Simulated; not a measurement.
# HfOTe: a single-point run

The task is a single-point run on HfOTe. The structure is shown as the input types it. The cell is built on a prototype (Janus 1T monolayer) and needn't be the phase found in nature.

Computed with an electronic-structure code (density functional or hybrid calculation with the settings of its input, plane waves, unless a step's input says otherwise).

1 further run of the same task is left out (it didn't finish). Runs told in other sessions of the task aren't counted.

### 1 The structure to begin with

Symmetry: P3m1, No. 156, trigonal system. The conventional cell has a = 3.546 Å, b = 3.546 Å, c = 30.314 Å, α = 90.00°, β = 90.00°, γ = 120.00°. Hf (site symmetry 3m) is surrounded by 3 O at 2.17 Å and 3 Te at 2.84 Å. O (site symmetry 3m) has 3 Hf at 2.17 Å in its first shell of neighbours. Around Te (site symmetry 3m) lie 3 Hf at 2.84 Å.

Coordinates:

```xyz
3
Lattice="3.5464 0.0000 0.0000 -1.7732 3.0712 0.0000 0.0000 0.0000 30.3140" Properties=species:S:1:pos:R:3 pbc="T T T"
Hf    0.0000    0.0000    9.4143
O     0.0000    2.0475   10.1434
Te    1.7732    1.0237    7.4423
```

### 2 Running it

Input file input.yaml:

```yaml
crystal:
  lattice:
    - [3.5463613789, 0.0, 0.0]
    - [-1.7731806895, 3.0712390451, 0.0]
    - [0.0, 0.0, 30.3139584112]
  atoms:
    - { symbol: Hf, position: [0.0, 0.0, 0.3105598205] }
    - { symbol: O, position: [0.3333333333, 0.6666666667, 0.3346118416] }
    - { symbol: Te, position: [0.6666666667, 0.3333333333, 0.2455071346] }
  periodic: [true, true, false]
kpoints:
  mp_grid: { grid: [6, 6, 1] }
hamiltonian:
  xc: { exchange: pbe, correlation: pbe, exx: { coeff: 1.5, omega: 0.1 } }
scf:
  occupations: { method: fermi_dirac, width: 0.02 }
  n_extra_bands: 4
output:
  forces: true
  stress: true
  eigenvalues: true
```

On the command line:

```
$ dft run input.yaml --threads 4 --pin off --max-ram 4608MiB --backend cpu --events-out ev --progress --plain --runs-dir out
```

The log of the run:

```text
Error: invalid value for `hamiltonian.xc.exx.coeff`: must be finite and in (0, 1]; got 1.5
```

It took 0.05 s on 4 threads of Arm Neoverse N1, shared host; peak memory 0.033 GiB.

### 3 Diagnosis

Nothing was computed: the input was turned down at the start. Its message: «invalid value for `hamiltonian.xc.exx.coeff`: must be finite and in (0, 1]; got 1.5»

The number typed is not permitted for that setting.

Remedy: set an allowed value.

### 4 Summary of results

```
quantity               value
  ending             refused
   cause  value out of range
```

What this shows: Nothing from this run should be quoted.
